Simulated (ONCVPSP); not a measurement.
**An ONCV potential for actinium, from input to tests**

Aim: build the potential from the settings below, then test how well it stands in for the atom: other configurations, scattering, ghost states and the plane-wave cutoff that it needs.

Program: ONCVPSP 4.0.1. Reference atom: LDA (Perdew-Wang 92), scalar-relativistic, spherical and spin-unpolarised. All values are calculated.

## 1. The atom and the settings

The settings as typed:

| Quantity | Value |
| --- | --- |
| element | actinium (Ac, Z = 89) |
| type | optimised norm-conserving Vanderbilt (ONCV) |
| frozen core | [Xe] 4f14 5d10 |
| valence charge | 11 |
| reference configuration | 6s2 6p6 6d1 7s1.5 7p0.5 |
| partial waves | 6s+7s: rc 2.95 bohr, ncon 3, nbas 8, qcut 5.4 1/bohr, 2 projectors; 6p+7p: rc 3.85 bohr, ncon 5, nbas 8, qcut 2.8 1/bohr, 2 projectors; 6d: rc 4.00 bohr, ncon 5, nbas 10, qcut 3.5 1/bohr, 3 projectors, debl 2.3 Ha; f scattering state at 0.24 Ha: rc 3.15 bohr, ncon 4, nbas 7, qcut 3.9 1/bohr, 2 projectors, debl 0.8 Ha |
| local potential | polynomial inside 2.05 bohr (lpopt 5, dvloc0 0 Ha) |
| core correction | Teter function, fcfact 5.75, rcfact 1.65 |

The nodes and maxima of the atom's own shells, from an earlier all-electron run, set the scale for the radii.

All-electron outer shells of the reference configuration (LDA (PZ), scalar-relativistic, ld1.x):

```
shell  level (eV)  outermost node (bohr)  outermost maximum (bohr)
   5d      -80.85                   0.45                      0.86
   6s      -41.49                   0.83                      1.45
   6p      -20.90                   0.95                      1.75
   7s       -4.50                   1.90                      3.67
   6d       -2.87                   1.17                      2.65
   7p       -1.58                   2.39                      5.20
   5f       -0.73                   0.47                      1.27
```

## 2. Generating the potential

Contents of Ac.dat:

```
# ATOM AND REFERENCE CONFIGURATION
# atsym  z   nc   nv     iexc    psfile
  Ac 89.00   13    5  -001012      upf
#
#   n    l    f
    1    0    2.00
    2    0    2.00
    2    1    6.00
    3    0    2.00
    3    1    6.00
    3    2   10.00
    4    0    2.00
    4    1    6.00
    4    2   10.00
    4    3   14.00
    5    0    2.00
    5    1    6.00
    5    2   10.00
    6    0    2.00
    6    1    6.00
    6    2    1.00
    7    0    1.50
    7    1    0.50
#
# PSEUDOPOTENTIAL AND OPTIMIZATION
# lmax
    3
#
#   l,   rc,      ep,       ncon, nbas, qcut
    0    2.95    0.00    3    8    5.40
    1    3.85    0.00    5    8    2.80
    2    4.00    0.00    5   10    3.50
    3    3.15    0.24    4    7    3.90
#
# LOCAL POTENTIAL
# lloc, lpopt,  rc(5),   dvloc0
    4    5    2.05    0.00
#
# VANDERBILT-KLEINMAN-BYLANDER PROJECTORs
# l, nproj, debl
    0    2    1.70
    1    2    3.60
    2    3    2.30
    3    2    0.80
#
# MODEL CORE CHARGE
# icmod, fcfact, rcfact
    3    5.75    1.65
#
# LOG DERIVATIVE ANALYSIS
# epsh1, epsh2, depsh
   -3.00    5.00    0.02
#
# OUTPUT GRID
# rlmax, drl
    6.00    0.01
#
# TEST CONFIGURATIONS
# ncnf
    4
# nvcnf
#   n    l    f
    5
    6    0    2.00
    6    1    6.00
    6    2    1.00
    7    0    2.00
    7    1    0.00
#
    5
    6    0    2.00
    6    1    6.00
    6    2    1.00
    7    0    1.00
    7    1    0.00
#
    5
    6    0    2.00
    6    1    6.00
    6    2    1.00
    7    0    0.00
    7    1    0.00
#
    5
    6    0    2.00
    6    1    6.00
    6    2    2.00
    7    0    0.00
    7    1    0.00
#
```

Command:

```
oncvpsp.x < Ac.dat > Ac.out
```

Output in Ac.out (without the consistency checks and plot data):

```text
ONCVPSP  (Optimized Norm-Conservinng Vanderbilt PSeudopotential)
scalar-relativistic version 4.0.1

#   n    l    f        energy (Ha)
    1    0    2.00    -3.9338203E+03
    2    0    2.00    -7.2627816E+02
    2    1    6.00    -6.0984593E+02
    3    0    2.00    -1.8111578E+02
    3    1    6.00    -1.4852936E+02
    3    2   10.00    -1.1884081E+02
    4    0    2.00    -4.4988628E+01
    4    1    6.00    -3.4333543E+01
    4    2   10.00    -2.3140068E+01
    4    3   14.00    -1.1088638E+01
    5    0    2.00    -9.6854056E+00
    5    1    6.00    -6.4600253E+00
    5    2   10.00    -2.9715397E+00
    6    0    2.00    -1.5250959E+00
    6    1    6.00    -7.6820162E-01
    6    2    1.00    -1.0550997E-01
    7    0    1.50    -1.6506838E-01
    7    1    0.50    -5.7831752E-02

Reference configufation results
  iterations    25
  all-electron total energy (Ha)   -2.56907587D+04

Begin loop to  construct optimized pseudo wave functions
and semi-local pseudopoentials for all angular momenta

Calculating optimized projector #   1

 for l=   0

    Fraction of norm inside rc  0.985862
    Optimizing pswf for qcut=   5.40 a_B^-1,  ecut=  14.60 Ha
    Residual kinetic energy error=  5.77D-09 Ha

    Energy error per electron        Cutoff
         Ha          eV             Ha
         0.01000     0.27211        5.42
         0.00100     0.02721        7.87
         0.00010     0.00272        9.65
         0.00001     0.00027       11.08

Calculating optimized projector #   2

 for l=   0

    Fraction of norm inside rc  0.158934
    Optimizing pswf for qcut=   5.40 a_B^-1,  ecut=  14.60 Ha
    Residual kinetic energy error=  5.25D-09 Ha

    Energy error per electron        Cutoff
         Ha          eV             Ha
         0.01000     0.27211        4.11
         0.00100     0.02721        7.26
         0.00010     0.00272        9.33
         0.00001     0.00027       10.96

Calculating optimized projector #   1

 for l=   1

    Fraction of norm inside rc  0.988028
    Optimizing pswf for qcut=   2.80 a_B^-1,  ecut=   3.91 Ha
    Residual kinetic energy error=  5.29D-04 Ha

    Energy error per electron        Cutoff
         Ha          eV             Ha
         0.01000     0.27211        2.78
         0.00100     0.02721        3.83
         0.00010     0.00272        8.25
         0.00001     0.00027       12.45

Calculating optimized projector #   2

 for l=   1

    Fraction of norm inside rc  0.120366
    Optimizing pswf for qcut=   2.80 a_B^-1,  ecut=   3.91 Ha
    Residual kinetic energy error=  1.14D-04 Ha

    Energy error per electron        Cutoff
         Ha          eV             Ha
         0.01000     0.27211        2.08
         0.00100     0.02721        3.14
         0.00010     0.00272        3.97
         0.00001     0.00027        6.51

   Wellstate for l =  2  n = 10
     eigenvalue =   2.1945
     asymptotic potential =   2.6945
     half-point radius =  7.1353

   Wellstate for l =  2  n = 12
     eigenvalue =   4.4945
     asymptotic potential =   4.9945
     half-point radius =  6.8005

Calculating optimized projector #   1

 for l=   2

    Fraction of norm inside rc  0.708449
    Optimizing pswf for qcut=   3.50 a_B^-1,  ecut=   6.13 Ha
    Residual kinetic energy error=  8.06D-07 Ha

    Energy error per electron        Cutoff
         Ha          eV             Ha
         0.01000     0.27211        2.65
         0.00100     0.02721        3.74
         0.00010     0.00272        4.68
         0.00001     0.00027        5.35

Calculating optimized projector #   2

 for l=   2

    Fraction of norm inside rc  0.188028
    Optimizing pswf for qcut=   3.50 a_B^-1,  ecut=   6.13 Ha
    Residual kinetic energy error=  3.32D-04 Ha

    Energy error per electron        Cutoff
         Ha          eV             Ha
         0.01000     0.27211        4.16
         0.00100     0.02721        5.36
         0.00010     0.00272        8.63
         0.00001     0.00027       25.70

Calculating optimized projector #   3

 for l=   2

    Fraction of norm inside rc  0.156375
    Optimizing pswf for qcut=   3.50 a_B^-1,  ecut=   6.13 Ha
    Residual kinetic energy error=  2.32D-02 Ha

    Energy error per electron        Cutoff
         Ha          eV             Ha
         0.01000     0.27211        6.59
         0.00100     0.02721        7.92
         0.00010     0.00272       14.51
         0.00001     0.00027       36.79

WARNING wellstate: localized bound state found for n= 5 l= 3
WARNING this state with energy -0.02709622
WARNING will be used for the first projector

   Wellstate for l =  3  n =  7
     eigenvalue =   0.7729
     asymptotic potential =   1.2729
     half-point radius =  6.9633

Calculating optimized projector #   1

 for l=   3

    Fraction of norm inside rc  0.847194
    Optimizing pswf for qcut=   3.90 a_B^-1,  ecut=   7.62 Ha
    Residual kinetic energy error=  1.15D-02 Ha

    Energy error per electron        Cutoff
         Ha          eV             Ha
         0.01000     0.27211        7.82
         0.00100     0.02721       18.59
         0.00010     0.00272       23.61
         0.00001     0.00027       47.26

Calculating optimized projector #   2

 for l=   3

    Fraction of norm inside rc  0.213459
    Optimizing pswf for qcut=   3.90 a_B^-1,  ecut=   7.62 Ha
    Residual kinetic energy error=  4.00D-02 Ha

    Energy error per electron        Cutoff
         Ha          eV             Ha
         0.01000     0.27211        9.93
         0.00100     0.02721       23.74
         0.00010     0.00272       27.34
         0.00001     0.00027       33.30

Construct Vanderbilt / Kleinmman-Bylander projectors

B matrix Hermiticity error, ll=   0
   1   2    1.1641E-04

  Orthonormal projector coefficients  4.6044E+00  6.5046E-01

B matrix Hermiticity error, ll=   1
   1   2    3.2142E-05

  Orthonormal projector coefficients  2.9887E+00  5.0524E-01

B matrix Hermiticity error, ll=   2
   1   2   -7.4134E-05
   1   3   -1.9144E-04
   2   3   -1.0164E-04

  Orthonormal projector coefficients  3.4238E+00  9.9275E-01  2.0887E-01

B matrix Hermiticity error, ll=   3
   1   2   -6.5706E-05

  Orthonormal projector coefficients -2.9212E+00 -1.5476E+00

Model core correction analysis
  based on d2Exc/dn_idn_j

d2excae - all-electron derivatives

   -2.100088D-02   -1.741313D-02   -5.452283D-03   -1.991403D-03
   -9.207631D-04
   -1.741309D-02   -1.878285D-02   -9.739312D-03   -4.106839D-03
   -1.307916D-03
   -5.452241D-03   -9.739092D-03   -1.554881D-02   -1.507105D-02
   -9.042122D-03
   -1.991353D-03   -4.106367D-03   -1.506804D-02   -1.979960D-02
   -1.493565D-02
   -9.207889D-04   -1.307861D-03   -9.033166D-03   -1.492383D-02
   -2.299739D-02

d2excps - pseudofunction derivatives with no core correction

   -3.651264D-02   -2.498794D-02   -6.900155D-03   -3.582100D-03
   -1.539261D-03
   -2.498925D-02   -2.308794D-02   -1.084296D-02   -4.854271D-03
   -1.620210D-03
   -6.900351D-03   -1.084285D-02   -1.583069D-02   -1.515873D-02
   -9.096666D-03
   -3.582516D-03   -4.853846D-03   -1.515572D-02   -1.996448D-02
   -1.499318D-02
   -1.539450D-03   -1.620182D-03   -9.087710D-03   -1.498136D-02
   -2.302200D-02

rms 2nd derivative error    3.938676E-03

rmatch, rhocmatch    1.4066    2.4458

Teter function model core charge with specified parameters

d2excps - pseudofunction derivatives with core correction

   -1.681016D-02   -1.316435D-02   -4.413212D-03   -1.861342D-03
   -7.667018D-04
   -1.316434D-02   -1.390006D-02   -8.024406D-03   -3.812673D-03
   -1.137439D-03
   -4.413136D-03   -8.024077D-03   -1.437314D-02   -1.471100D-02
   -8.982529D-03
   -1.861278D-03   -3.812173D-03   -1.470794D-02   -1.961283D-02
   -1.490802D-02
   -7.667051D-04   -1.137365D-03   -8.973562D-03   -1.489618D-02
   -2.298211D-02

rms 2nd derivative error    1.871331E-03

Pseudoatom total energy  -30.420838

Diagnostic tests using Vanderbilt-Kleinman-Bylander pseudopotentials
  1 or more projectors used as specified by nproj input data

   l    rcore       rmatch      e in        delta e   norm test  slope test

   0   2.9534767   3.0431506  -1.5250959   0.0000003   1.0001204   1.0001099
   0   2.9534767   3.0431506  -0.1650684   0.0000010   1.0000217   1.0000073

   1   3.8658293   3.9832043  -0.7682016   0.0000002   1.0000741   1.0000698
   1   3.8658293   3.9832043  -0.0578318   0.0000002   1.0000098   1.0000078

   2   4.0071035   4.1287678  -0.1055100  -0.0000001   1.0000202   1.0000226
   2   4.0071035   4.1287678   2.1944900   0.0000151   1.0000874   1.0000874
   2   4.0071035   4.1287678   4.4944900   0.0000235   1.0000749   1.0000749

   3   3.1543605   3.2501338  -0.0270962  -0.0000008   1.0000964   1.0000887
   3   3.1543605   3.2501338   0.7729038   0.0000067   1.0000969   1.0000969

 Testing for bound ghosts
   n   l    E NL Schr. Eq   E Basis Diag.   E Cutoff

   1   0       -1.525096       -1.525095     30.48
   2   0       -0.165067       -0.160989     30.48

   2   1       -0.768201       -0.768201     20.48
   3   1       -0.057832       -0.053209     20.48

   3   2       -0.105510       -0.105379     42.21

   4   3       -0.027097       -0.026574     29.80

 Testing for highly-localized positive-energy ghosts
       l    <radius>/rc     E Basis Diag.   E Cutoff

       0        0.939969        2.193504     30.48  WARNING - GHOST(+)

Test configuration 0

   n   l     f        eae           eps        diff
   1   0  2.0000-3933.82028777
   2   0  2.0000 -726.27816299
   2   1  6.0000 -609.84593006
   3   0  2.0000 -181.11578127
   3   1  6.0000 -148.52935951
   3   2 10.0000 -118.84081277
   4   0  2.0000  -44.98862788
   4   1  6.0000  -34.33354276
   4   2 10.0000  -23.14006799
   4   3 14.0000  -11.08863813
   5   0  2.0000   -9.68540563
   5   1  6.0000   -6.46002525
   5   2 10.0000   -2.97153974
   6   0  2.0000   -1.52509591   -1.52509566    2.51D-07
   6   1  6.0000   -0.76820162   -0.76820142    1.97D-07
   6   2  1.0000   -0.10550997   -0.10551002   -5.04D-08
   7   0  1.5000   -0.16506838   -0.16506741    9.71D-07
   7   1  0.5000   -0.05783175   -0.05783154    2.07D-07

    Total energies and differences
      AE_ref= -2.56907587D+04  AE_tst= -2.56907587D+04  dif=  0.00D+00
      PS_ref= -3.04208378D+01  PS_tst= -3.04208378D+01  dif=  7.11D-15
      PSP excitation error= -7.11D-15

Test configuration 1

   n   l     f        eae           eps        diff
   1   0  2.0000-3933.79509404
   2   0  2.0000 -726.25305520
   2   1  6.0000 -609.82083695
   3   0  2.0000 -181.09062172
   3   1  6.0000 -148.50420240
   3   2 10.0000 -118.81566312
   4   0  2.0000  -44.96345944
   4   1  6.0000  -34.30837850
   4   2 10.0000  -23.11490863
   4   3 14.0000  -11.06347787
   5   0  2.0000   -9.66032507
   5   1  6.0000   -6.43498270
   5   2 10.0000   -2.94657981
   6   0  2.0000   -1.50046330   -1.50036115    1.02D-04
   6   1  6.0000   -0.74421212   -0.74426999   -5.79D-05
   6   2  1.0000   -0.08721579   -0.08722500   -9.21D-06
   7   0  2.0000   -0.15014197   -0.15010288    3.91D-05

    Total energies and differences
      AE_ref= -2.56907587D+04  AE_tst= -2.56908115D+04  dif= -5.28D-02
      PS_ref= -3.04208378D+01  PS_tst= -3.04736188D+01  dif= -5.28D-02
      PSP excitation error= -1.01D-05

Test configuration 2

   n   l     f        eae           eps        diff
   1   0  2.0000-3934.01256516
   2   0  2.0000 -726.46999675
   2   1  6.0000 -610.03777545
   3   0  2.0000 -181.30758877
   3   1  6.0000 -148.72116692
   3   2 10.0000 -119.03259605
   4   0  2.0000  -45.18039089
   4   1  6.0000  -34.52529446
   4   2 10.0000  -23.33180333
   4   3 14.0000  -11.28036998
   5   0  2.0000   -9.87690752
   5   1  6.0000   -6.65144054
   5   2 10.0000   -3.16274739
   6   0  2.0000   -1.71533214   -1.71585216   -5.20D-04
   6   1  6.0000   -0.95741846   -0.95749481   -7.64D-05
   6   2  1.0000   -0.28070114   -0.28062794    7.32D-05
   7   0  1.0000   -0.32789925   -0.32799892   -9.97D-05

    Total energies and differences
      AE_ref= -2.56907587D+04  AE_tst= -2.56905744D+04  dif=  1.84D-01
      PS_ref= -3.04208378D+01  PS_tst= -3.02363839D+01  dif=  1.84D-01
      PSP excitation error= -8.57D-05

Test configuration 3

   n   l     f        eae           eps        diff
   1   0  2.0000-3934.26520788
   2   0  2.0000 -726.72191275
   2   1  6.0000 -610.28968209
   3   0  2.0000 -181.55947982
   3   1  6.0000 -148.97305143
   3   2 10.0000 -119.28444915
   4   0  2.0000  -45.43215113
   4   1  6.0000  -34.77702066
   4   2 10.0000  -23.58349255
   4   3 14.0000  -11.53205035
   5   0  2.0000  -10.12794057
   5   1  6.0000   -6.90222054
   5   2 10.0000   -3.41297542
   6   0  2.0000   -1.96280337   -1.96454790   -1.74D-03
   6   1  6.0000   -1.20125093   -1.20170425   -4.53D-04
   6   2  1.0000   -0.49815289   -0.49827392   -1.21D-04

    Total energies and differences
      AE_ref= -2.56907587D+04  AE_tst= -2.56901510D+04  dif=  6.08D-01
      PS_ref= -3.04208378D+01  PS_tst= -2.98125582D+01  dif=  6.08D-01
      PSP excitation error= -5.09D-04

Test configuration 4

   n   l     f        eae           eps        diff
   1   0  2.0000-3933.97003870
   2   0  2.0000 -726.42553405
   2   1  6.0000 -609.99335290
   3   0  2.0000 -181.26345537
   3   1  6.0000 -148.67704389
   3   2 10.0000 -118.98829856
   4   0  2.0000  -45.13653379
   4   1  6.0000  -34.48145130
   4   2 10.0000  -23.28792705
   4   3 14.0000  -11.23651095
   5   0  2.0000   -9.83317013
   5   1  6.0000   -6.60773687
   5   2 10.0000   -3.11893809
   6   0  2.0000   -1.67261519   -1.67539617   -2.78D-03
   6   1  6.0000   -0.91847284   -0.91878882   -3.16D-04
   6   2  2.0000   -0.25463185   -0.25415243    4.79D-04

    Total energies and differences
      AE_ref= -2.56907587D+04  AE_tst= -2.56905240D+04  dif=  2.35D-01
      PS_ref= -3.04208378D+01  PS_tst= -3.01852997D+01  dif=  2.36D-01
      PSP excitation error= -8.36D-04
```

Run time: 8.4 s. Hardware: 1 thread of Intel Xeon Platinum 8375C at 2.90GHz, shared host.

The projector energies used in the f channel were -0.027, 0.773 Ha; the program set a typed value aside.

All-electron and pseudo partial waves u(r) = r·R(r), from the program's wave files:

```tsv
r (bohr)	6d AE	6d PS
0.200	0.0812	0.0014
0.400	0.0587	0.0111
0.600	-0.2012	0.0353
0.800	-0.2529	0.0773
1.000	-0.1426	0.1368
1.200	0.0254	0.2098
1.400	0.1905	0.2900
1.600	0.3279	0.3698
1.800	0.4317	0.4421
2.000	0.5038	0.5014
2.200	0.5495	0.5446
2.400	0.5741	0.5711
2.600	0.5827	0.5820
2.800	0.5796	0.5802
3.000	0.5681	0.5689
3.200	0.5507	0.5512
3.400	0.5293	0.5295
3.600	0.5055	0.5055
3.800	0.4802	0.4802
4.000	0.4542	0.4542
4.200	0.4281	0.4281
4.400	0.4022	0.4022
4.600	0.3769	0.3769
4.800	0.3524	0.3524
5.000	0.3288	0.3288
5.200	0.3062	0.3062
```

Densities times 4π (e/bohr³); a dash where the program caps the true core:

```tsv
r (bohr)	pseudo valence	true core	model core
0.200	0.9546	–	13.74
0.600	1.811	–	11.37
1.000	2.53	–	7.734
1.400	2.365	2.538	4.255
1.800	1.592	0.2827	1.839
2.200	0.8389	0.03143	0.5916
2.600	0.3899	0.003545	0.1271
3.000	0.1887	0.0004067	0.01367
3.400	0.1054	4.742e-05	0.0001078
3.800	0.06631	5.623e-06	0.0002869
4.200	0.04446	7.141e-07	0.0001244
4.600	0.03058	1e-07	6.6e-07
5.000	0.02117	0	1.28e-05
```

## 3. The configuration tests of the same run

Energies count from the reference configuration 6s2 6p6 6d1 7s1.5 7p0.5; the error is all-electron less pseudo.

```csv
valence configuration,charge,ΔE all-electron (eV),error AE − PS (meV)
6s2 6p6 6d1 7s2 7p0,0,-1.437,-0.3
6s2 6p6 6d1 7s1 7p0,+1,5.017,-2.3
6s2 6p6 6d1 7s0 7p0,+2,16.538,-14
6s2 6p6 6d2 7s0 7p0,+1,6.387,-23
```

## 4. Scattering by logarithmic derivatives

Taken from the files of the generation run. The phase is arctan(r·R′/R) of the radial function R, unwrapped, with energies in Ha. A pole is an energy at which the radial function vanishes at the test radius. The pseudo phase is shifted by a multiple of π to meet the all-electron one at the reference energy. Levels narrower than the energy grid can be missing from the poles. The last column is the largest difference on the grid between −0.5 and +0.5 Ha.

```tsv
channel	radius (bohr)	reference (Ha)	poles AE	poles PS	window around the reference with phases within 0.05 rad (Ha)	largest difference near zero (rad)
s	2.99	-0.17	-1.47, 1.53	-1.47, 1.45, 2.23	below 1.8	0.001
p	3.91	-0.06	-0.74, 0.89, 3.27	-0.74, 0.88, 2.73, 4.24	below 1.5	0.000
d	4.06	-0.11	-2.96, 0.07, 1.56, 3.92	0.07, 1.56, 3.91	above -3.0	0.001
f	3.19	-0.03	0.07, 1.84, 4.84	0.07, 1.85	below 2.6	0.002
```

Phases (rad) along the scan:

```tsv
E (Ha)	f AE	f PS	s AE	s PS
-2.98	1.427	1.427	1.385	1.385
-2.54	1.414	1.413	1.355	1.355
-2.10	1.397	1.396	1.298	1.298
-1.66	1.372	1.372	0.795	0.795
-1.22	1.335	1.334	-1.776	-1.776
-0.78	1.264	1.263	-1.951	-1.951
-0.34	1.030	1.028	-2.381	-2.381
0.10	-1.638	-1.639	-3.880	-3.880
0.54	-2.511	-2.512	-4.453	-4.454
0.98	-4.300	-4.300	-4.613	-4.617
1.42	-4.600	-4.600	-4.696	-4.707
1.86	-4.717	-4.714	-4.760	-4.835
2.30	-4.820	-4.806	-4.832	-7.882
2.74	-5.052	-4.948	-4.961	-7.995
3.18	-7.040	-5.541	-5.503	-8.209
3.62	-7.656	-7.351	-7.326	-9.745
4.06	-7.767	-7.648	-7.648	-10.708
4.50	-7.822	-7.740	-7.742	-10.859
4.94	-7.863	-7.788	-7.792	-10.922
```

## 5. Convergence and ghost test

From the same output: the cutoffs (Ha) at which the residual kinetic energy of the hardest occupied pseudo-wave falls to 1 and 0.1 mHa per electron are 7.9 Ha and 9.7 Ha.

The program's own ghost test: no bound ghost flagged; GHOST(+) flagged for s at 59.7 eV.

Cutoff (Ha) at which the first wave of each channel reaches a given error (Ha per electron):

```tsv
error	s	p	d	f
1.0e-02	5.4	2.8	2.7	7.8
3.2e-03	6.7	3.3	3.3	14.5
1.0e-03	7.9	3.8	3.7	18.6
3.2e-04	8.7	4.4	4.3	20.4
1.0e-04	9.6	8.2	4.7	23.6
3.2e-05	10.5	11.0	5.0	29.2
1.0e-05	11.1	12.5	5.3	47.3
```

## 6. What came out

| quantity | value |
| --- | --- |
| cutoffs for 1 and 0.1 mHa per electron, occupied waves | 7.9 Ha and 9.7 Ha |
| bound ghosts | none found |
| GHOST(+) flags | s at 60 eV |
| largest test error (AE − PS) | -23 meV, for 6s2 6p6 6d2 7s0 7p0 |
| largest phase difference near zero energy, channels read | 0.002 rad |
| rms error of d²Exc/dn², without and with the model core | 3.94 and 1.87 mHa |
| projector energies reset by the program | f: -0.027, 0.773 Ha |

What this shows: By total energies transferability is good: the largest error is 23 meV on 6.4 eV, for 6s2 6p6 6d2 7s0 7p0. By its cutoff, 7.9 Ha for the looser tolerance, it is soft on the atom at that tolerance. That counts occupied waves only; other projectors can need more. The program's ghost test flags no bound state. Near zero energy the phases of the channels with partial waves agree within 0.002 rad. The program also flags highly localised states, GHOST(+) (s). These are tests on the free atom; a crystal test is still owed.
